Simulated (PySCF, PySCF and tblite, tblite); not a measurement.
# C4H12B2N2: a path driven as rotation about a bond, and NMR exchange

Aim: the barrier and rate of rotation about a bond in C4H12B2N2 (`BB(NC)NC1CC1`), and what it does to NMR lines.

Programs: PySCF 2.14.0 with density-fitted response routines of our own, and tblite 0.8.0. All values are computed, except where a source is named. Atoms count from 0 throughout.

## (1) The molecule as given

20 atoms, charge 0, multiplicity 1; geometry from: force field or distance geometry start.

Bonds of the start (Å): B0–B1 1.66, B0–H8 1.18, B0–H9 1.19, B1–N2 1.55, B1–N4 1.54, C3–H11 1.10, C3–H12 1.12, C3–H13 1.12, C5–C6 1.52, C5–C7 1.51, C5–H15 1.10, C6–C7 1.51, C6–H16 1.11, C6–H17 1.11, C7–H18 1.12, C7–H19 1.11, N2–C3 1.45, N2–H10 1.04, N4–C5 1.46, N4–H14 1.04.

## (2) GFN2-xTB relaxation, start minimum

Job settings and geometry (Å):

```
{"job": {"xc": "GFN2-xTB", "basis": "xTB", "kind": "relax"}, "charge": 0, "multiplicity": 1}
B      0.663700     1.312400    -1.822200
B      0.676300     0.368200    -0.460300
N      1.712100     0.646500     0.657800
C      3.031300     0.203900     0.235400
N     -0.311300    -0.792900    -0.276200
C     -1.666300    -0.257900    -0.129900
C     -2.073700    -0.031700     1.314400
C     -2.592000    -1.235000     0.558200
H      1.425100     2.204400    -1.935300
H     -0.131500     1.095600    -2.674200
H      1.423800     0.084200     1.489200
H      3.383100     0.766700    -0.638500
H      3.745500     0.377200     1.081500
H      3.036600    -0.894000     0.011000
H     -0.290900    -1.350600    -1.159000
H     -2.117800     0.365300    -0.918900
H     -2.817700     0.780400     1.460500
H     -1.300900    -0.282200     2.077100
H     -3.662600    -1.147200     0.254200
H     -2.138000    -2.202700     0.872300
```

Launch:

```bash
OMP_NUM_THREADS=1 python ens_run.py task.json out
```

One launch serves the whole session.

Log:

```text
step      E/eV     max force
  0    -623.37619    3.238
  1    -623.71092    2.017
  2    -623.91352    1.521
  3    -623.97766    0.839
  4    -624.04411    0.514
  5    -624.07842    0.540
  6    -624.13584    0.743
  7    -624.16620    0.497
  8    -624.19676    0.399
  9    -624.22226    0.363
 10    -624.25206    0.579
 11    -624.28868    0.624
 12    -624.34080    0.716
 13    -624.40049    0.726
 14    -624.45364    0.536
 15    -624.49331    0.453
 16    -624.52459    0.424
 17    -624.55531    0.440
 18    -624.58488    0.427
 19    -624.61020    0.402
 20    -624.63022    0.383
 21    -624.65311    0.445
 22    -624.67934    0.337
 23    -624.69350    0.205
 24    -624.70129    0.199
 25    -624.70911    0.248
 26    -624.71800    0.223
 27    -624.72739    0.228
 28    -624.73411    0.202
 29    -624.73997    0.230
 30    -624.74612    0.223
 31    -624.75714    0.213
 32    -624.76199    0.208
 33    -624.76796    0.190
 34    -624.77393    0.257
 35    -624.78085    0.236
 36    -624.78746    0.205
 37    -624.79507    0.224
 38    -624.80678    0.305
 39    -624.82711    0.796
 40    -624.85394    0.967
 41    -624.89091    0.676
 42    -624.88698    1.569
 43    -624.96734    0.555
 44    -625.01326    0.487
 45    -625.06406    1.388
 46    -625.10865    0.421
 47    -625.13335    0.367
 48    -625.16985    0.856
 49    -625.18930    0.476
 50    -625.20838    0.326
 51    -625.22297    0.300
 52    -625.23305    0.305
 53    -625.24270    0.259
 54    -625.25369    0.257
 55    -625.26133    0.168
 56    -625.26779    0.156
 57    -625.27288    0.151
 58    -625.27849    0.191
 59    -625.28486    0.234
 60    -625.29011    0.174
 61    -625.29402    0.147
 62    -625.29738    0.174
 63    -625.30170    0.163
 64    -625.30750    0.284
 65    -625.31453    0.319
 66    -625.32282    0.310
 67    -625.33229    0.256
 68    -625.34230    0.215
 69    -625.35254    0.222
 70    -625.36285    0.260
 71    -625.37340    0.197
 72    -625.38306    0.211
 73    -625.39168    0.278
 74    -625.40139    0.309
 75    -625.41455    0.299
 76    -625.42596    0.279
 77    -625.44064    0.198
 78    -625.44723    0.188
 79    -625.45092    0.176
 80    -625.45440    0.149
 81    -625.45905    0.140
 82    -625.46303    0.182
 83    -625.46809    0.168
 84    -625.47142    0.114
 85    -625.47319    0.094
 86    -625.47437    0.100
 87    -625.47568    0.111
 88    -625.47714    0.107
 89    -625.47842    0.085
 90    -625.47968    0.074
 91    -625.48118    0.089
 92    -625.48321    0.116
 93    -625.48561    0.118
 94    -625.48829    0.119
 95    -625.49114    0.133
 96    -625.49488    0.114
 97    -625.49921    0.119
 98    -625.50279    0.146
 99    -625.50519    0.110
100    -625.50719    0.080
101    -625.50862    0.071
102    -625.50978    0.071
103    -625.51066    0.067
104    -625.51142    0.049
105    -625.51212    0.048
106    -625.51268    0.047
107    -625.51312    0.043
108    -625.51352    0.041
109    -625.51386    0.047
110    -625.51418    0.047
111    -625.51448    0.039
112    -625.51477    0.038
113    -625.51505    0.032
114    -625.51530    0.031
115    -625.51553    0.029
116    -625.51575    0.032
117    -625.51596    0.034
118    -625.51616    0.033
119    -625.51639    0.034
120    -625.51665    0.036
121    -625.51694    0.031
122    -625.51718    0.030
123    -625.51738    0.034
124    -625.51759    0.032
125    -625.51784    0.029
126    -625.51814    0.038
127    -625.51845    0.040
128    -625.51875    0.044
129    -625.51902    0.045
130    -625.51928    0.040
131    -625.51955    0.039
132    -625.51984    0.047
133    -625.52015    0.044
134    -625.52038    0.032
135    -625.52055    0.031
136    -625.52068    0.031
137    -625.52085    0.027
138    -625.52104    0.026
139    -625.52120    0.022
140    -625.52131    0.021
141    -625.52138    0.018
142    -625.52146    0.017
143    -625.52154    0.023
144    -625.52163    0.024
145    -625.52174    0.030
146    -625.52186    0.025
147    -625.52203    0.029
148    -625.52220    0.024
149    -625.52233    0.023
150    -625.52244    0.023
151    -625.52255    0.019
152    -625.52266    0.026
153    -625.52277    0.029
154    -625.52289    0.029
155    -625.52304    0.030
156    -625.52322    0.030
157    -625.52343    0.029
158    -625.52363    0.036
159    -625.52381    0.033
160    -625.52393    0.022
161    -625.52403    0.023
162    -625.52413    0.029
163    -625.52425    0.033
164    -625.52440    0.028
165    -625.52456    0.027
166    -625.52472    0.030
167    -625.52492    0.036
168    -625.52517    0.049
169    -625.52546    0.040
170    -625.52566    0.029
171    -625.52577    0.031
172    -625.52584    0.022
173    -625.52591    0.016
174    -625.52596    0.016
175    -625.52599    0.015
176    -625.52601    0.016
177    -625.52604    0.010
178    -625.52606    0.009
179    -625.52608    0.010
180    -625.52609    0.009
181    -625.52611    0.010
182    -625.52613    0.011
183    -625.52617    0.016
184    -625.52621    0.014
185    -625.52624    0.012
186    -625.52628    0.012
187    -625.52632    0.015
188    -625.52639    0.017
189    -625.52646    0.020
190    -625.52652    0.022
191    -625.52656    0.019
192    -625.52661    0.018
193    -625.52667    0.019
194    -625.52674    0.023
195    -625.52682    0.025
196    -625.52689    0.023
197    -625.52696    0.018
198    -625.52704    0.017
199    -625.52710    0.015
200    -625.52717    0.016
201    -625.52722    0.016
202    -625.52727    0.017
203    -625.52731    0.020
204    -625.52734    0.016
205    -625.52738    0.013
206    -625.52740    0.009
207    -625.52741    0.007
208    -625.52742    0.007
209    -625.52742    0.006
210    -625.52743    0.005
211    -625.52744    0.005
212    -625.52744    0.006
213    -625.52745    0.006
214    -625.52745    0.006
215    -625.52746    0.007
216    -625.52746    0.005
217    -625.52747    0.005
218    -625.52748    0.005
219    -625.52748    0.006
220    -625.52749    0.007
221    -625.52750    0.006
222    -625.52751    0.006
223    -625.52752    0.006
224    -625.52752    0.007
225    -625.52753    0.007
226    -625.52754    0.010
227    -625.52756    0.011
228    -625.52758    0.011
229    -625.52760    0.010
230    -625.52762    0.011
231    -625.52764    0.013
232    -625.52765    0.011
233    -625.52767    0.010
234    -625.52768    0.008
235    -625.52769    0.006
236    -625.52769    0.005
237    -625.52770    0.006
238    -625.52770    0.004
239    -625.52770    0.004
240    -625.52770    0.003
241    -625.52771    0.004
242    -625.52771    0.004
243    -625.52771    0.004
244    -625.52771    0.002
```

The energy fell by 2.152 eV, and the atoms moved 0.91 Å (root mean square).

## (3) Relaxed scan, rotation

Job settings and geometry (Å):

```
{"job": {"xc": "GFN2-xTB", "basis": "xTB", "coordinate": [["t", [0, 1, 2, 3], 0.25], ["t", [0, 1, 2, 10], 0.25], ["t", [4, 1, 2, 3], 0.25], ["t", [4, 1, 2, 10], 0.25]], "kind": "drive"}, "charge": 0, "multiplicity": 1}
B      0.652864     1.308590    -1.456736
B      0.811332     0.189534    -0.227945
N      2.068002    -0.257255     0.232548
C      3.359305     0.154893    -0.255510
N     -0.325725    -0.363530     0.410331
C     -1.681514    -0.065427     0.115218
C     -2.715216    -0.014840     1.205084
C     -2.739930    -1.129731     0.193324
H      0.606756     2.465484    -1.257563
H      0.570567     1.000811    -2.587546
H      2.135177    -0.936224     0.977504
H      3.219765     0.883761    -1.052038
H      3.959373     0.617148     0.537269
H      3.926473    -0.693483    -0.656592
H     -0.228126    -1.040462     1.154121
H     -1.760954     0.661621    -0.684341
H     -3.485571     0.739083     1.159029
H     -2.404906    -0.256737     2.210831
H     -3.526854    -1.137881    -0.544735
H     -2.445963    -2.114675     0.524711
```

Log:

```text
point  coordinate     E/eV
  0     14.300     -625.48835
  1     28.800     -625.38446
  2     43.400     -625.22701
  3     58.500     -625.04909
  4     74.400     -624.95565
  5     90.000     -624.92527
  6    105.700     -624.96453
  7    121.200     -625.07223
  8    136.300     -625.23075
  9    150.900     -625.36083
 10    165.400     -625.43758
 11    179.900     -625.46024
```

The highest point is number 5, 13.0 kcal/mol above the first.

## (4) Nudged elastic band, leg 1

Changed since step 3:

```diff
@@ -1,2 +1,2 @@
-{"job": {"xc": "GFN2-xTB", "basis": "xTB", "coordinate": [["t", [0, 1, 2, 3], 0.25], ["t", [0, 1, 2, 10], 0.25], ["t", [4, 1, 2, 3], 0.25], ["t", [4, 1, 2, 10], 0.25]], "kind": "drive"}, "charge": 0, "multiplicity": 1}
+{"job": {"xc": "GFN2-xTB", "basis": "xTB", "kind": "neb"}, "charge": 0, "multiplicity": 1}
 B      0.652864     1.308590    -1.456736
```

Log:

```text
image   E - E0 / eV
  0       0.0000
  1       0.0970
  2       0.3877
  3       0.6003
  4       0.3605
  5       0.1081
  6       0.0583
```

The highest point is number 3, 13.8 kcal/mol above the first.

## (5) Saddle search, leg 1

Job settings and geometry (Å):

```
{"job": {"xc": "GFN2-xTB", "basis": "xTB", "kind": "saddle"}, "charge": 0, "multiplicity": 1}
B      0.725930     0.821514    -1.989002
B      0.743672    -0.010503    -0.563436
N      2.057595    -0.574668    -0.096724
C      3.088334     0.357366     0.316901
N     -0.303551    -0.292486     0.305847
C     -1.678378     0.042788     0.160185
C     -2.571930     0.122033     1.362150
C     -2.737327    -1.003092     0.379458
H      0.971931     1.969170    -2.054830
H      0.623711     0.283152    -3.028910
H      2.446353    -1.229992    -0.764456
H      2.644483     1.101193     0.977063
H      3.863293    -0.177965     0.872750
H      3.573297     0.890272    -0.515510
H     -0.117381    -0.840398     1.136063
H     -1.835730     0.755492    -0.640570
H     -3.328554     0.890486     1.398069
H     -2.145327    -0.111009     2.326595
H     -3.603647    -1.004788    -0.263347
H     -2.416775    -1.988566     0.681704
```

Log:

```text
step      E/eV     max force
  0    -624.92736   0.0172
  1    -624.92872   0.0957
  2    -624.92808   0.0203
  3    -624.92850   0.0234
  4    -624.92920   0.0226
  5    -624.92987   0.0418
  6    -624.93051   0.0131
  7    -624.93066   0.0177
  8    -624.93069   0.0024
lowest wavenumbers (cm-1): -144.8 51.3 97.9 100.6 145.7 183.4
```

Point group C1; 1 imaginary mode, 145i cm⁻¹, carried by C3, N2, H10, H11. Steps downhill from it reached both ends.

## (6) Saddle search, other pyramid

Job settings and geometry (Å):

```
{"job": {"xc": "GFN2-xTB", "basis": "xTB", "kind": "saddle"}, "charge": 0, "multiplicity": 1}
B      0.730129     0.903416    -1.935443
B      0.755208    -0.019849    -0.563346
N      2.063815    -0.585612    -0.084799
C      2.206159    -2.028240    -0.058065
N     -0.314060    -0.382721     0.247527
C     -1.685927    -0.041653     0.094227
C     -2.548656     0.192447     1.301456
C     -2.758314    -1.030885     0.453043
H      0.940482     2.059552    -1.932773
H      0.634963     0.426403    -3.005804
H      2.330404    -0.203929     0.815167
H      1.936756    -2.421513    -1.037820
H      3.249055    -2.287405     0.141386
H      1.578915    -2.532726     0.693237
H     -0.140381    -0.964300     1.057140
H     -1.847012     0.587032    -0.773248
H     -3.286978     0.978221     1.266017
H     -2.102164     0.059363     2.275440
H     -3.640632    -1.085413    -0.165269
H     -2.452132    -1.983549     0.858452
```

Log:

```text
step      E/eV     max force
  0    -624.83567   0.3964
  1    -624.86174   0.0725
  2    -624.86302   0.0153
  3    -624.86305   0.0058
  4    -624.86305   0.0010
lowest wavenumbers (cm-1): -181.9 50.4 90.4 98.1 122.7 187.7
```

Point group C1; 1 imaginary mode, 182i cm⁻¹, carried by H10, C3, N2, H11. Steps downhill from it reached both ends.

## (7) Shieldings, start: PBE0/pcSseg-1 in benzene

Job settings and geometry (Å):

```
{"job": {"kind": "nmr", "xc": "PBE0", "basis": "pcSseg-1", "solvent": "benzene", "pop": false}, "charge": 0, "multiplicity": 1}
B      0.652864     1.308590    -1.456736
B      0.811332     0.189534    -0.227945
N      2.068002    -0.257255     0.232548
C      3.359305     0.154893    -0.255510
N     -0.325725    -0.363530     0.410331
C     -1.681514    -0.065427     0.115218
C     -2.715216    -0.014840     1.205084
C     -2.739930    -1.129731     0.193324
H      0.606756     2.465484    -1.257563
H      0.570567     1.000811    -2.587546
H      2.135177    -0.936224     0.977504
H      3.219765     0.883761    -1.052038
H      3.959373     0.617148     0.537269
H      3.926473    -0.693483    -0.656592
H     -0.228126    -1.040462     1.154121
H     -1.760954     0.661621    -0.684341
H     -3.485571     0.739083     1.159029
H     -2.404906    -0.256737     2.210831
H     -3.526854    -1.137881    -0.544735
H     -2.445963    -2.114675     0.524711
```

Log:

```text
coarse grid: 16080 points
cycle   1  E = -318.3150299885  dE =  9.655e-01  |g| = 4.740e-01  |ddm| = 3.846e+00
cycle   2  E = -318.3153740401  dE = -3.441e-04  |g| = 5.055e-01  |ddm| = 8.664e-01
cycle   3  E = -318.3742433796  dE = -5.887e-02  |g| = 6.356e-02  |ddm| = 4.471e-01
cycle   4  E = -318.3749747347  dE = -7.314e-04  |g| = 2.550e-02  |ddm| = 6.003e-02
cycle   5  E = -318.3751172910  dE = -1.426e-04  |g| = 5.568e-03  |ddm| = 2.078e-02
cycle   6  E = -318.3751231914  dE = -5.900e-06  |g| = 2.037e-03  |ddm| = 5.472e-03
final grid: 153696 points
cycle   7  E = -318.4149809382  dE = -4.923e-05  |g| = 1.001e-02  |ddm| = 3.899e-02
cycle   8  E = -318.4149718306  dE =  9.108e-06  |g| = 1.203e-02  |ddm| = 1.838e-02
cycle   9  E = -318.4150055498  dE = -3.372e-05  |g| = 1.051e-03  |ddm| = 9.633e-03
cycle  10  E = -318.4150057990  dE = -2.492e-07  |g| = 3.167e-04  |ddm| = 1.012e-03
cycle  11  E = -318.4150058185  dE = -1.959e-08  |g| = 1.007e-04  |ddm| = 2.863e-04
cycle  12  E = -318.4150058209  dE = -2.357e-09  |g| = 2.316e-05  |ddm| = 9.438e-05
cycle  13  E = -318.4150058210  dE = -1.024e-10  |g| = 7.547e-06  |ddm| = 1.938e-05
converged SCF energy = -318.4150058210

GIAO shielding tensors (ppm)
atom      isotropic    diamagn.    paramagn.     s11        s22        s33       span
  0 B      -13.814     197.286    -211.100   -146.652    -47.113    152.323    298.975
  1 B       70.853     199.636    -128.784     46.941     53.048    112.569     65.628
  2 N      191.429     325.135    -133.706    135.933    198.620    239.735    103.801
  3 C      150.191     241.112     -90.921    128.842    138.339    183.393     54.552
  4 N      170.589     324.496    -153.907    142.441    158.253    211.074     68.634
  5 C      152.883     237.877     -84.994    113.943    138.102    206.603     92.659
  6 C      178.228     256.285     -78.057    145.497    174.595    214.591     69.093
  7 C      178.224     256.290     -78.066    145.473    174.574    214.626     69.154
  8 H       21.113      31.340     -10.227      7.633     25.950     29.755     22.122
  9 H       21.113      31.341     -10.228      7.633     25.948     29.757     22.124
 10 H       29.787      35.672      -5.885     22.600     30.892     35.869     13.269
 11 H       30.037      28.583       1.455     26.462     29.073     34.578      8.116
 12 H       28.723      26.623       2.100     23.801     26.927     35.442     11.641
 13 H       28.722      26.630       2.092     23.795     26.931     35.441     11.646
 14 H       30.293      37.011      -6.718     23.515     32.302     35.062     11.547
 15 H       30.606      31.207      -0.601     24.062     30.817     36.940     12.878
 16 H       31.228      30.724       0.505     25.652     26.975     41.058     15.406
 17 H       31.662      32.112      -0.451     26.592     29.247     39.145     12.553
 18 H       31.228      30.727       0.502     25.652     26.975     41.057     15.406
 19 H       31.663      32.116      -0.453     26.593     29.250     39.146     12.553
```

It took 23 s on 1 thread of Arm Neoverse V2, shared host; peak memory 1 GiB.

In short: HOMO -5.76 eV, LUMO -1.56 eV; dipole 1.82 D.

[end of part 1 of 2]
